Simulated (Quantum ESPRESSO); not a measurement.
Crystal: Mo.

```
Mo
1.0
    -1.47000    1.47000    1.47000
     1.47000   -1.47000    1.47000
     1.47000    1.47000   -1.47000
Mo
1
Cartesian
  0.0000 0.0000 0.0000
```

The cell was built by a generator and needn't be a form met in nature.

Base run:

| Item | Value |
| --- | --- |
| Program | Quantum ESPRESSO 7.5 |
| Functional | LDA |
| Potentials or basis | GBRV 1.5 LDA |
| Cutoff | 612 eV |
| Density cutoff | 4898 eV |
| k mesh | 18 × 18 × 18 |
| Occupations | methfessel-paxton, width 0.1 eV |
| Spin | no spin polarisation |

Its results: band gap on the k mesh none (metal or under the smearing width); pressure 70.1 GPa.

Q: The run is repeated on the same cell with these changes: functional from LDA to PBEsol; potentials or basis from GBRV 1.5 LDA to GBRV 1.5 PBEsol. What comes out?

A: Band gap on the k mesh none (metal or under the smearing width); pressure 76.2 GPa.

Caveats: the pressure on the cell as given is tens of GPa.

Wall-clock times: LDA single point, 11 s on one thread of Intel Xeon 6975P-C (Granite Rapids); PBEsol single point, 24 s on one thread of Intel Xeon Platinum 8259CL (Skylake/Cascade Lake). This isn't a like-for-like benchmark. The hosts were shared with other jobs.
